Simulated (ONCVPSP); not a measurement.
**Nitrogen: generating and testing an ONCV potential**

Task: generate the file, and judge it by its errors in other configurations, its logarithmic derivatives, its ghosts and its cutoff.

The numbers are computed with ONCVPSP 4.0.1 (PBE, scalar-relativistic, spin-unpolarised reference atom).

### 1 Starting point

The settings as typed:

| Quantity | Value |
| --- | --- |
| element | nitrogen (N, Z = 7) |
| type | optimised norm-conserving Vanderbilt (ONCV) |
| frozen core | [He] |
| valence charge | 5 |
| reference configuration | 2s2 2p2.75 (charge +0.25) |
| partial waves | 2s: rc 0.75 bohr, ncon 5, nbas 8, qcut 9.1 1/bohr, 2 projectors, debl 3.8 Ha; 2p: rc 1.25 bohr, ncon 4, nbas 8, qcut 5.6 1/bohr, 2 projectors, debl 3 Ha; d scattering state at 0.3 Ha: rc 1.20 bohr, ncon 4, nbas 8, qcut 7.6 1/bohr, 2 projectors, debl 2.9 Ha |
| local potential | polynomial inside 0.65 bohr (lpopt 3, dvloc0 0 Ha) |
| core correction | Teter function, fcfact 1.75, rcfact 1.5 |

An earlier all-electron run gives the scale for the radii.

All-electron outer shells of the reference configuration (PBE, scalar-relativistic, ld1.x):

| shell | level (eV) | outermost node (bohr) | outermost maximum (bohr) |
| --- | --- | --- | --- |
| 1s | -388.43 | – | 0.15 |
| 2s | -21.74 | 0.32 | 1.00 |
| 2p | -10.15 | – | 0.96 |

### 2 The generation run

The input, N.dat:

```
# ATOM AND REFERENCE CONFIGURATION
# atsym  z   nc   nv     iexc    psfile
  N 7.00    1    2        4      upf
#
#   n    l    f
    1    0    2.00
    2    0    2.00
    2    1    2.75
#
# PSEUDOPOTENTIAL AND OPTIMIZATION
# lmax
    2
#
#   l,   rc,      ep,       ncon, nbas, qcut
    0    0.75    0.00    5    8    9.10
    1    1.25    0.00    4    8    5.60
    2    1.20    0.30    4    8    7.60
#
# LOCAL POTENTIAL
# lloc, lpopt,  rc(5),   dvloc0
    4    3    0.65    0.00
#
# VANDERBILT-KLEINMAN-BYLANDER PROJECTORs
# l, nproj, debl
    0    2    3.80
    1    2    3.00
    2    2    2.90
#
# MODEL CORE CHARGE
# icmod, fcfact, rcfact
    3    1.75    1.50
#
# LOG DERIVATIVE ANALYSIS
# epsh1, epsh2, depsh
   -2.00    5.00    0.02
#
# OUTPUT GRID
# rlmax, drl
    6.00    0.01
#
# TEST CONFIGURATIONS
# ncnf
    4
# nvcnf
#   n    l    f
    2
    2    0    2.00
    2    1    3.00
#
    2
    2    0    2.00
    2    1    2.00
#
    2
    2    0    2.00
    2    1    1.00
#
    2
    2    0    1.00
    2    1    4.00
#
```

On the command line:

```sh
$ oncvpsp.x < N.dat > N.out
```

The output, N.out (without the consistency checks and plot data):

```text
ONCVPSP  (Optimized Norm-Conservinng Vanderbilt PSeudopotential)
scalar-relativistic version 4.0.1

#   n    l    f        energy (Ha)
    1    0    2.00    -1.4274549E+01
    2    0    2.00    -7.9900670E-01
    2    1    2.75    -3.7291259E-01

Reference configufation results
  iterations    24
  all-electron total energy (Ha)   -5.43740467D+01

Begin loop to  construct optimized pseudo wave functions
and semi-local pseudopoentials for all angular momenta

   Wellstate for l =  0  n =  4
     eigenvalue =   3.0010
     asymptotic potential =   3.5010
     half-point radius =  2.6039

Calculating optimized projector #   1

 for l=   0

    Fraction of norm inside rc  0.148786
    Optimizing pswf for qcut=   9.07 a_B^-1,  ecut=  41.16 Ha
    Residual kinetic energy error=  5.18D-03 Ha

    Energy error per electron        Cutoff
         Ha          eV             Ha
         0.01000     0.27211       20.17
         0.00100     0.02721      225.73
         0.00010     0.00272      288.55
         0.00001     0.00027      325.01

Calculating optimized projector #   2

 for l=   0

    Fraction of norm inside rc  0.045649
    Optimizing pswf for qcut=   9.07 a_B^-1,  ecut=  41.16 Ha
    Residual kinetic energy error=  6.88D-03 Ha

    Energy error per electron        Cutoff
         Ha          eV             Ha
         0.01000     0.27211       34.77
         0.00100     0.02721      171.11
         0.00010     0.00272      370.59
         0.00001     0.00027      422.95

   Wellstate for l =  1  n =  4
     eigenvalue =   2.6271
     asymptotic potential =   3.1271
     half-point radius =  2.9223

Calculating optimized projector #   1

 for l=   1

    Fraction of norm inside rc  0.494771
    Optimizing pswf for qcut=   5.59 a_B^-1,  ecut=  15.63 Ha
    Residual kinetic energy error=  2.34D-02 Ha

    Energy error per electron        Cutoff
         Ha          eV             Ha
         0.01000     0.27211       20.10
         0.00100     0.02721      113.62
         0.00010     0.00272      135.43
         0.00001     0.00027      181.88

Calculating optimized projector #   2

 for l=   1

    Fraction of norm inside rc  0.090814
    Optimizing pswf for qcut=   5.59 a_B^-1,  ecut=  15.63 Ha
    Residual kinetic energy error=  4.84D-02 Ha

    Energy error per electron        Cutoff
         Ha          eV             Ha
         0.01000     0.27211       21.08
         0.00100     0.02721       45.57
         0.00010     0.00272       95.18
         0.00001     0.00027      144.89

   Wellstate for l =  2  n =  3
     eigenvalue =   0.3000
     asymptotic potential =   0.8000
     half-point radius =  6.0813

   Wellstate for l =  2  n =  4
     eigenvalue =   3.2000
     asymptotic potential =   3.7000
     half-point radius =  2.4831

Calculating optimized projector #   1

 for l=   2

    Fraction of norm inside rc  0.005596
    Optimizing pswf for qcut=   7.60 a_B^-1,  ecut=  28.87 Ha
    Residual kinetic energy error=  2.13D-06 Ha

    Energy error per electron        Cutoff
         Ha          eV             Ha
         0.01000     0.27211        2.13
         0.00100     0.02721        6.72
         0.00010     0.00272       14.66
         0.00001     0.00027       23.24

Calculating optimized projector #   2

 for l=   2

    Fraction of norm inside rc  0.159351
    Optimizing pswf for qcut=   7.60 a_B^-1,  ecut=  28.87 Ha
    Residual kinetic energy error=  3.81D-04 Ha

    Energy error per electron        Cutoff
         Ha          eV             Ha
         0.01000     0.27211       16.11
         0.00100     0.02721       25.51
         0.00010     0.00272       33.59
         0.00001     0.00027       67.90

Construct Vanderbilt / Kleinmman-Bylander projectors

B matrix Hermiticity error, ll=   0
   1   2   -1.5922E-04

  Orthonormal projector coefficients -6.0312E+01  7.9945E+00

B matrix Hermiticity error, ll=   1
   1   2   -1.2185E-04

  Orthonormal projector coefficients -8.4599E+00 -3.1228E+00

B matrix Hermiticity error, ll=   2
   1   2    1.5432E-05

  Orthonormal projector coefficients -4.2541E+00 -1.6396E+00

Model core correction analysis
  based on d2Exc/dn_idn_j

d2excae - all-electron derivatives

   -5.394412D-02   -4.661380D-02
   -4.661698D-02   -4.446891D-02

d2excps - pseudofunction derivatives with no core correction

   -5.301286D-02   -4.874813D-02
   -4.874983D-02   -4.710589D-02

rms 2nd derivative error    2.057019E-03

rmatch, rhocmatch    0.4663    5.0840

Teter function model core charge with specified parameters

d2excps - pseudofunction derivatives with core correction

   -5.180665D-02   -4.785054D-02
   -4.785171D-02   -4.613439D-02

rms 2nd derivative error    1.612195E-03

Pseudoatom total energy   -9.551315

Diagnostic tests using Vanderbilt-Kleinman-Bylander pseudopotentials
  1 or more projectors used as specified by nproj input data

   l    rcore       rmatch      e in        delta e   norm test  slope test

   0   0.7525286   0.7753770  -0.7990067   0.0000004   1.0000538   1.0000373
   0   0.7525286   0.7753770   3.0009933   0.0000997   1.0002164   1.0002164

   1   1.2512710   1.2892623  -0.3729126  -0.0000039   1.0000292   1.0000452
   1   1.2512710   1.2892623   2.6270874   0.0000189   1.0001601   1.0001601

   2   1.2071562   1.2438081   0.3000000   0.0000159   1.0000544   1.0000544
   2   1.2071562   1.2438081   3.2000000   0.0000432   1.0001515   1.0001515

 Testing for bound ghosts
   n   l    E NL Schr. Eq   E Basis Diag.   E Cutoff

       0                      -10.562296    458.52  WARNING - GHOST(-)
   1   0       -0.799006       -0.603538    458.52

   2   1       -0.372917       -0.354531    192.57

 Testing for highly-localized positive-energy ghosts
       l    <radius>/rc     E Basis Diag.   E Cutoff

Test configuration 0

   n   l     f        eae           eps        diff
   1   0  2.0000  -14.27454932
   2   0  2.0000   -0.79900670   -0.79900627    4.30D-07
   2   1  2.7500   -0.37291259   -0.37291650   -3.91D-06

    Total energies and differences
      AE_ref= -5.43740467D+01  AE_tst= -5.43740467D+01  dif=  0.00D+00
      PS_ref= -9.55131462D+00  PS_tst= -9.55131462D+00  dif= -1.07D-14
      PSP excitation error=  1.07D-14

Test configuration 1

   n   l     f        eae           eps        diff
   1   0  2.0000  -14.13822183
   2   0  2.0000   -0.68290674   -0.68280541    1.01D-04
   2   1  3.0000   -0.26054783   -0.26066947   -1.22D-04

    Total energies and differences
      AE_ref= -5.43740467D+01  AE_tst= -5.44530351D+01  dif= -7.90D-02
      PS_ref= -9.55131462D+00  PS_tst= -9.63032472D+00  dif= -7.90D-02
      PSP excitation error=  2.17D-05

Test configuration 2

   n   l     f        eae           eps        diff
   1   0  2.0000  -14.76144207
   2   0  2.0000   -1.19296401   -1.19286217    1.02D-04
   2   1  2.0000   -0.76027961   -0.75874973    1.53D-03

    Total energies and differences
      AE_ref= -5.43740467D+01  AE_tst= -5.39535657D+01  dif=  4.20D-01
      PS_ref= -9.55131462D+00  PS_tst= -9.13125036D+00  dif=  4.20D-01
      PSP excitation error=  4.17D-04

Test configuration 3

   n   l     f        eae           eps        diff
   1   0  2.0000  -15.57681778
   2   0  2.0000   -1.80659260   -1.80363459    2.96D-03
   2   1  1.0000   -1.37852229   -1.36911290    9.41D-03

    Total energies and differences
      AE_ref= -5.43740467D+01  AE_tst= -5.28932188D+01  dif=  1.48D+00
      PS_ref= -9.55131462D+00  PS_tst= -8.07555638D+00  dif=  1.48D+00
      PSP excitation error=  5.07D-03

Test configuration 4

   n   l     f        eae           eps        diff
   1   0  2.0000  -14.16868230
   2   0  1.0000   -0.69934346   -0.69908536    2.58D-04
   2   1  4.0000   -0.27594888   -0.27659782   -6.49D-04

    Total energies and differences
      AE_ref= -5.43740467D+01  AE_tst= -5.40301448D+01  dif=  3.44D-01
      PS_ref= -9.55131462D+00  PS_tst= -9.20799386D+00  dif=  3.43D-01
      PSP excitation error=  5.81D-04
```

Run time: 4.6 s. Hardware: 1 thread, shared host.

All-electron and pseudo partial waves u(r) = r·R(r), from the program's wave files:

```
r (bohr)   2p AE   2p PS    2s AE   2s PS
   0.062  0.0327  0.0104  -0.3237  0.0509
   0.125  0.1082  0.0428  -0.3912  0.0984
   0.188  0.2015  0.0974  -0.3188  0.1489
   0.250  0.2970  0.1710  -0.1809  0.2106
   0.312  0.3884  0.2589  -0.0173  0.2816
   0.375  0.4731  0.3551   0.1513  0.3520
   0.438  0.5474  0.4510   0.3091  0.4194
   0.500  0.6099  0.5410   0.4473  0.4927
   0.562  0.6625  0.6253   0.5661  0.5779
   0.625  0.7062  0.7040   0.6662  0.6676
   0.688  0.7404  0.7722   0.7462  0.7462
   0.750  0.7655  0.8231   0.8066  0.8065
   0.812  0.7829  0.8525   0.8505  0.8505
   0.875  0.7936  0.8589   0.8802  0.8802
   0.938  0.7982  0.8466   0.8970  0.8970
   1.000  0.7976  0.8255   0.9028  0.9028
   1.062  0.7927  0.8042   0.8998  0.8997
   1.125  0.7840  0.7867   0.8892  0.8892
   1.188  0.7722  0.7724   0.8726  0.8725
   1.250  0.7581  0.7581   0.8515  0.8514
   1.312  0.7421  0.7421   0.8268  0.8267
   1.375  0.7242  0.7242   0.7989  0.7988
   1.438  0.7051  0.7051   0.7689  0.7689
   1.500  0.6854  0.6853   0.7381  0.7381
   1.562  0.6650  0.6650   0.7065  0.7065
   1.625  0.6439  0.6439   0.6741  0.6741
```

Densities times 4π (e/bohr³); a dash where the program caps the true core:

| r (bohr) | pseudo valence | true core | model core |
| --- | --- | --- | --- |
| 0.062 | 1.427 | – | 8.678 |
| 0.188 | 1.992 | – | 7.069 |
| 0.312 | 3.522 | – | 4.683 |
| 0.438 | 4.749 | 7.293 | 2.443 |
| 0.562 | 5.519 | 1.528 | 0.9901 |
| 0.688 | 5.818 | 0.3208 | 0.2833 |
| 0.812 | 5.225 | 0.07033 | 0.05164 |
| 0.938 | 4.069 | 0.01529 | 0.003638 |
| 1.062 | 3.013 | 0.003457 | 1.253e-05 |
| 1.188 | 2.242 | 0.0007713 | 0.0001774 |
| 1.312 | 1.674 | 0.0001773 | 2.934e-05 |
| 1.438 | 1.233 | 4.042e-05 | 2.399e-06 |
| 1.562 | 0.9078 | 9.471e-06 | 7.77e-06 |

### 3 Transferability, from the output's test configurations

Excitation and ionisation energies from 2s2 2p2.75, with the error of the potential.

| valence configuration | charge | ΔE all-electron (eV) | error AE − PS (meV) |
| --- | --- | --- | --- |
| 2s2 2p3 | 0 | -2.149 | +0.6 |
| 2s2 2p2 | +1 | 11.442 | +11 |
| 2s2 2p1 | +2 | 40.295 | +138 |
| 2s1 2p4 | 0 | 9.358 | +16 |

### 4 Does it scatter like the atom?

Taken from the files of the generation run. The phase is arctan(r·R′/R) of the radial function R, unwrapped, with energies in Ha. A pole is an energy at which the radial function vanishes at the test radius. The pseudo phase is shifted by a multiple of π to meet the all-electron one at the reference energy. Levels narrower than the energy grid can be missing from the poles. The last column is the largest difference on the grid between −0.5 and +0.5 Ha.

```tsv
channel	radius (bohr)	reference (Ha)	poles AE	poles PS	window around the reference with phases within 0.05 rad (Ha)	largest difference near zero (rad)
s	0.76	-0.80	none	none	the whole range	0.000
p	1.27	-0.37	1.39	1.39	the whole range	0.000
d	1.22	0.30	none	none	the whole range	0.000
```

Phases (rad) along the scan:

| E (Ha) | p AE | p PS | s AE | s PS |
| --- | --- | --- | --- | --- |
| -1.98 | 0.647 | 0.646 | 0.129 | 0.129 |
| -1.62 | 0.394 | 0.393 | 0.013 | 0.014 |
| -1.26 | 0.017 | 0.016 | -0.106 | -0.106 |
| -0.90 | -0.435 | -0.435 | -0.227 | -0.227 |
| -0.54 | -0.822 | -0.822 | -0.345 | -0.345 |
| -0.18 | -1.086 | -1.086 | -0.458 | -0.458 |
| 0.18 | -1.261 | -1.261 | -0.563 | -0.563 |
| 0.54 | -1.383 | -1.383 | -0.659 | -0.659 |
| 0.90 | -1.474 | -1.474 | -0.747 | -0.747 |
| 1.26 | -1.547 | -1.547 | -0.825 | -0.825 |
| 1.62 | -1.610 | -1.611 | -0.895 | -0.895 |
| 1.98 | -1.670 | -1.670 | -0.957 | -0.957 |
| 2.34 | -1.729 | -1.729 | -1.013 | -1.013 |
| 2.70 | -1.793 | -1.793 | -1.062 | -1.062 |
| 3.06 | -1.867 | -1.867 | -1.106 | -1.106 |
| 3.42 | -1.960 | -1.961 | -1.146 | -1.146 |
| 3.78 | -2.086 | -2.088 | -1.182 | -1.182 |
| 4.14 | -2.272 | -2.277 | -1.214 | -1.214 |
| 4.50 | -2.560 | -2.573 | -1.244 | -1.244 |
| 4.86 | -2.985 | -3.011 | -1.271 | -1.270 |

### 5 Plane-wave cutoff and ghosts

Read off the output, the cutoffs (Ha) at which the residual kinetic energy of the hardest occupied pseudo-wave falls to 1 and 0.1 mHa per electron: 226 Ha and 289 Ha.

The program's own ghost test: GHOST(-) flagged for s at -287.4 eV; no localised positive-energy state flagged.

Cutoff (Ha) at which the first wave of each channel reaches a given error (Ha per electron):

```csv
error,s,p,d
1.0e-02,20.2,20.1,2.1
3.2e-03,97.9,65.5,4.0
1.0e-03,225.7,113.6,6.7
3.2e-04,263.2,126.2,10.3
1.0e-04,288.6,135.4,14.7
3.2e-05,308.1,149.1,18.9
1.0e-05,325.0,181.9,23.2
```

### 6 Outcome

| quantity | value |
| --- | --- |
| cutoffs for 1 and 0.1 mHa per electron, occupied waves | 226 Ha and 289 Ha |
| bound ghosts | s at -287.41 eV |
| GHOST(+) flags | none at low energy |
| largest test error (AE − PS) | +138 meV, for 2s2 2p1 |
| largest phase difference near zero energy, channels read | 0.000 rad |
| rms error of d²Exc/dn², without and with the model core | 2.06 and 1.61 mHa |

What this shows: It has a bound ghost (s), a state that the atom doesn't have, and that rules the file out. By total energies transferability is poor: the largest error is 138 meV on 40.3 eV, for 2s2 2p1. The potential is very hard: the looser tolerance needs 226 Ha. At the looser tolerance the 2s wave is the slowest; 2p needs 114 Ha. Near zero energy the phases of the channels with partial waves agree within 0.001 rad. All of this concerns the isolated atom, not yet a solid.
